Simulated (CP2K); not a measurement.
# SnSiH6O (SMILES [SiH3][O][SnH3]) at revPBE-D3(BJ)/TZV2P-MOLOPT-PBE-GTH (core potential)

What is the energy change on altering one bond length of SnSiH6O at revPBE-D3(BJ)/TZV2P-MOLOPT-PBE-GTH (core potential)? 

The calculation is run with CP2K 2026.2.

6 further runs of the same task are left out: 1 that didn't finish, 5 set aside as unsound or not needed.

### Step 1. Starting point

The species is SnSiH6O (9 atoms), meant as a singlet with charge 0. SMILES: `[SiH3][O][SnH3]`. The coordinates come from a PBE0-D4/def2-TZVP relaxation.

Bond lengths: Si1–O2 1.627 Å, O2–Sn3 1.963 Å, Si1–H4 1.492 Å, Si1–H5 1.486 Å, Si1–H6 1.492 Å, Sn3–H7 1.699 Å, Sn3–H8 1.705 Å, Sn3–H9 1.705 Å. Some angles: Si1–O2–Sn3 136.6°, O2–Si1–H4 111.4°, O2–Si1–H5 109.0°, O2–Si1–H6 111.4°, O2–Sn3–H7 103.7°, O2–Sn3–H8 106.7°, O2–Sn3–H9 106.7°, H4–Si1–H5 108.8°, H4–Si1–H6 107.4°, H5–Si1–H6 108.8°.

### Step 2. The energy at revPBE-D3(BJ)/TZV2P-MOLOPT-PBE-GTH (core potential)

Contents of job.inp:

```
&FORCE_EVAL
  METHOD Quickstep
  &DFT
    BASIS_SET_FILE_NAME BASIS_MOLOPT_UZH
    POTENTIAL_FILE_NAME POTENTIAL_UZH
    CHARGE 0
    MULTIPLICITY 1
    &QS
      METHOD GPW
      EPS_DEFAULT 1.0E-10
    &END
    # real-space grids
    &MGRID
      CUTOFF 400
      REL_CUTOFF 50
      NGRIDS 4
    &END
    &POISSON
      PERIODIC NONE
      POISSON_SOLVER MULTIPOLE
    &END
    # self-consistent field
    &SCF
      SCF_GUESS ATOMIC
      EPS_SCF 1.0E-06
      MAX_SCF 30
      &OT ON
        MINIMIZER DIIS
        PRECONDITIONER FULL_ALL
      &END
      &OUTER_SCF
        EPS_SCF 1.0E-06
        MAX_SCF 8
      &END
    &END
    # exchange and correlation
    &XC
      &XC_FUNCTIONAL
        &PBE
          PARAMETRIZATION REVPBE
        &END
      &END
      &VDW_POTENTIAL
        POTENTIAL_TYPE PAIR_POTENTIAL
        &PAIR_POTENTIAL
          TYPE DFTD3(BJ)
          PARAMETER_FILE_NAME dftd3.dat
          REFERENCE_FUNCTIONAL revPBE
          R_CUTOFF 15
        &END
      &END
    &END
    &PRINT
      &MOMENTS
        PERIODIC F
        REFERENCE COM
        MAX_MOMENT 1
      &END
      &MO_CUBES
        NLUMO 3
        NHOMO -1
        WRITE_CUBE F
      &END
      &HIRSHFELD OFF
      &END
    &END
  &END
  # structure
  &SUBSYS
    # vacuum box
    &CELL
      ABC [angstrom] 11.3 11.5 11.5
      PERIODIC NONE
    &END
    &COORD
      Si     4.588650     7.084700     4.585400
      O      5.845750     6.211100     5.136200
      Sn     6.133250     4.832700     6.503600
      H      3.510150     6.206500     4.045200
      H      5.063150     7.982500     3.500800
      H      3.986550     7.915800     5.668400
      H      7.789850     4.478600     6.377100
      H      5.130150     3.517500     6.091900
      H      5.706250     5.530000     7.999200
    &END
    &KIND Si
      BASIS_SET TZV2P-MOLOPT-PBE-GTH-q4
      POTENTIAL GTH-PBE-q4
    &END
    &KIND O
      BASIS_SET TZV2P-MOLOPT-PBE-GTH-q6
      POTENTIAL GTH-PBE-q6
    &END
    &KIND Sn
      BASIS_SET TZV2P-MOLOPT-PBE-GTH-q14
      POTENTIAL GTH-PBE-q14
    &END
    &KIND H
      BASIS_SET TZV2P-MOLOPT-PBE-GTH-q1
      POTENTIAL GTH-PBE-q1
    &END
  &END
&END

&GLOBAL
  PROJECT job
  RUN_TYPE ENERGY
  PRINT_LEVEL MEDIUM
&END
```

Command:

```
$ OMP_NUM_THREADS=1 cp2k.psmp job.inp > job.out
```

Output:

```text
CP2K| version string:                                       CP2K version 2026.2
[...]
 GLOBAL| Method name                                                        CP2K
[...]
 GLOBAL| Run type                                                         ENERGY
[...]
 DFT| Spin restricted Kohn-Sham (RKS) calculation                            RKS
 DFT| Multiplicity                                                             1
[...]
 DFT| Charge                                                                   0
[...]
 FUNCTIONAL| PBE:
[...]
 QS| Method:                                                                 GPW
[...]
 QS| Density cutoff [a.u.]:                                                200.0
[...]
 QS| Relative density cutoff [a.u.]:                                        25.0
[...]
                             - Atoms:                                          9
[...]
                             - Spherical basis functions:                    183
[...]
 Number of electrons:                                                         30
[...]
     1 OT DIIS     0.15E+00    1.8     0.18588373       -86.9838091965 -8.70E+01
[...]
     9 OT DIIS     0.15E+00    1.9     0.00000019       -91.1026745663 -2.40E-10
  *** SCF run converged in     9 steps ***
[...]
  Overlap energy of the core charge distribution:               0.00000011071829
  Self energy of the core charge distribution:               -167.59383767386038
  Core Hamiltonian energy:                                     48.97518409541416
  Hartree energy:                                              42.67992382602014
  Exchange-correlation energy:                                -15.14982431762511
  Dispersion energy:                                           -0.01412060700261
  Total energy:                                               -91.10267456633548
[...]
                     Mulliken Population Analysis
 #  Atom  Element  Kind  Atomic population                           Net charge
       1     Si       1          3.496479                              0.503521
       2     O        2          6.723189                             -0.723189
       3     Sn       3         13.175735                              0.824265
       4     H        4          1.102901                             -0.102901
       5     H        4          1.090135                             -0.090135
       6     H        4          1.102767                             -0.102767
       7     H        4          1.095261                             -0.095261
       8     H        4          1.106921                             -0.106921
       9     H        4          1.106612                             -0.106612
 # Total charge                             30.000000                  0.000000
[...]
  Dipole moment [Debye]
    X=  0.4085917E+00 Y= -0.1401908E+01 Z=  0.1360446E+01  Total=      1.9957723
[...]
 WARNING : did not converge in ot_eigensolver
 number of iterations          299  exceeded maximum
 current gradient / target gradient   6.1169151772639911E-004  /    1.0000000000000001E-005
[...]
 HOMO - LUMO gap [eV] :    5.303730
 ENERGY| Total FORCE_EVAL ( QS ) energy [hartree]            -91.102674566335480
[...]
```

It took 78 s on 1 thread of Arm Neoverse V2, shared host; peak memory 1.1 GiB.

### Step 3. The distorted shape, same level

Contents of run.inp:

```
&GLOBAL
  PROJECT run
  RUN_TYPE ENERGY
  PRINT_LEVEL MEDIUM
&END GLOBAL

&FORCE_EVAL
  METHOD QS
  &DFT
    BASIS_SET_FILE_NAME BASIS_MOLOPT_UZH
    POTENTIAL_FILE_NAME POTENTIAL_UZH
    CHARGE 0
    MULTIPLICITY 1
    &QS
      METHOD GPW
      EPS_DEFAULT 1.0E-10
    &END QS
    &MGRID
      CUTOFF 400
      REL_CUTOFF 50
      NGRIDS 4
    &END MGRID
    &POISSON
      PERIODIC NONE
      POISSON_SOLVER MULTIPOLE
    &END POISSON
    &SCF
      SCF_GUESS ATOMIC
      EPS_SCF 1.0E-06
      MAX_SCF 150
      ADDED_MOS 3
      &DIAGONALIZATION
        ALGORITHM STANDARD
      &END DIAGONALIZATION
      &MIXING
        METHOD BROYDEN_MIXING
        ALPHA 0.3
        NBUFFER 8
      &END MIXING
    &END SCF
    &XC
      &XC_FUNCTIONAL
        &PBE
          PARAMETRIZATION REVPBE
        &END PBE
      &END XC_FUNCTIONAL
      &VDW_POTENTIAL
        POTENTIAL_TYPE PAIR_POTENTIAL
        &PAIR_POTENTIAL
          TYPE DFTD3(BJ)
          PARAMETER_FILE_NAME dftd3.dat
          REFERENCE_FUNCTIONAL revPBE
          R_CUTOFF 15
        &END PAIR_POTENTIAL
      &END VDW_POTENTIAL
    &END XC
    &PRINT
      &MOMENTS
        PERIODIC F
        REFERENCE COM
        MAX_MOMENT 1
      &END MOMENTS
      &MO ON
        ENERGIES T
        OCCUPATION_NUMBERS T
        NDIGITS 6
        &EACH
          QS_SCF 0
        &END EACH
        ADD_LAST NUMERIC
      &END MO
      &HIRSHFELD OFF
      &END HIRSHFELD
    &END PRINT
  &END DFT
  &SUBSYS
    &CELL
      ABC [angstrom] 11.3 12.2 12.4
      PERIODIC NONE
    &END CELL
    &COORD
      UNIT bohr
      Si    -2.0543156     0.7333385    -0.1778743
      O      0.3212591    -0.9175263     0.8629869
      Sn     0.8645554    -3.5223248     3.4469984
      H     -4.0923852    -0.9262190    -1.1987043
      H     -0.4403062     3.7872001    -3.8671355
      H     -3.1921197     2.3038898     1.8686991
      H      3.9950757    -4.1914768     3.2079480
      H     -1.0310289    -6.0076926     2.6689982
      H      0.0576423    -2.2046187     6.2732728
    &END COORD
    &TOPOLOGY
      &CENTER_COORDINATES
      &END CENTER_COORDINATES
    &END TOPOLOGY
    &KIND Si
      BASIS_SET TZV2P-MOLOPT-PBE-GTH-q4
      POTENTIAL GTH-PBE-q4
    &END KIND
    &KIND O
      BASIS_SET TZV2P-MOLOPT-PBE-GTH-q6
      POTENTIAL GTH-PBE-q6
    &END KIND
    &KIND Sn
      BASIS_SET TZV2P-MOLOPT-PBE-GTH-q14
      POTENTIAL GTH-PBE-q14
    &END KIND
    &KIND H
      BASIS_SET TZV2P-MOLOPT-PBE-GTH-q1
      POTENTIAL GTH-PBE-q1
    &END KIND
  &END SUBSYS
&END FORCE_EVAL
```

Command:

```
$ OMP_NUM_THREADS=1 cp2k.psmp -i run.inp > run.out 2>&1
```

Output, cut to the lines that bear on the results:

```text
CP2K| version string:                                       CP2K version 2026.2
[...]
 GLOBAL| Method name                                                        CP2K
[...]
 GLOBAL| Run type                                                         ENERGY
[...]
 DFT| Spin restricted Kohn-Sham (RKS) calculation                            RKS
 DFT| Multiplicity                                                             1
[...]
 DFT| Charge                                                                   0
[...]
 FUNCTIONAL| PBE:
[...]
 QS| Method:                                                                 GPW
[...]
 QS| Density cutoff [a.u.]:                                                200.0
[...]
 QS| Relative density cutoff [a.u.]:                                        25.0
[...]
                             - Atoms:                                          9
[...]
                             - Spherical basis functions:                    183
[...]
 Number of electrons:                                                         30
[...]
     1 NoMix/Diag. 0.30E+00    1.8     1.20023607       -90.5419545249 -9.05E+01
[...]
    24 Broy./Diag. 0.30E+00    2.3     0.00000082       -90.9946049023 -1.53E-06
  *** SCF run converged in    24 steps ***
[...]
  Overlap energy of the core charge distribution:               0.00000010162796
  Self energy of the core charge distribution:               -167.59383767386038
  Core Hamiltonian energy:                                     48.71250027188528
  Hartree energy:                                              42.90759952712661
  Exchange-correlation energy:                                -15.00588244398377
  Dispersion energy:                                           -0.01498468509440
  Total energy:                                               -90.99460490229870
[...]
                     Mulliken Population Analysis
 #  Atom  Element  Kind  Atomic population                           Net charge
       1     Si       1          3.541466                              0.458534
       2     O        2          6.690287                             -0.690287
       3     Sn       3         13.156348                              0.843652
[...]
  Dipole moment [Debye]
    X= -0.1055208E+00 Y= -0.2939454E+01 Z=  0.3121206E+01  Total=      4.2887590
 ENERGY| Total FORCE_EVAL ( QS ) energy [hartree]            -90.994604902298704
[...]
```

It took 55 s on 1 thread of Arm Neoverse V2, shared host; peak memory 2.1 GiB.

### Step 4. Summary of results

Level: revPBE-D3(BJ)/TZV2P-MOLOPT-PBE-GTH (core potential).

```
                                                          quantity          value
                                         first shape: total energy   -91.10267 Eh
                                        first shape: dipole moment         2.00 D
                                          first shape: HOMO energy       -6.77 eV
                                          first shape: LUMO energy       -1.47 eV
                                        first shape: HOMO–LUMO gap        5.30 eV
                                    first shape: dispersion energy  -37.07 kJ/mol
                                     distorted shape: total energy   -90.99460 Eh
                                    distorted shape: dipole moment         4.29 D
                                      distorted shape: HOMO energy       -5.65 eV
                                      distorted shape: LUMO energy       -2.90 eV
                                    distorted shape: HOMO–LUMO gap        2.75 eV
                                distorted shape: dispersion energy  -39.34 kJ/mol
energy change with the Si1–H5 bond stretched from 1.486 to 2.674 Å       2.941 eV
```

One bond (distorted shape) is far stretched, which a spin-restricted single reference describes badly; a broken-symmetry solution may lie lower. With the Si1–H5 bond stretched from 1.486 to 2.674 Å the energy rises by 2.94 eV (284 kJ/mol). The first shape isn't relaxed at this level, so the change isn't measured from a minimum. A restricted reference can't describe the breaking bond well at this length.
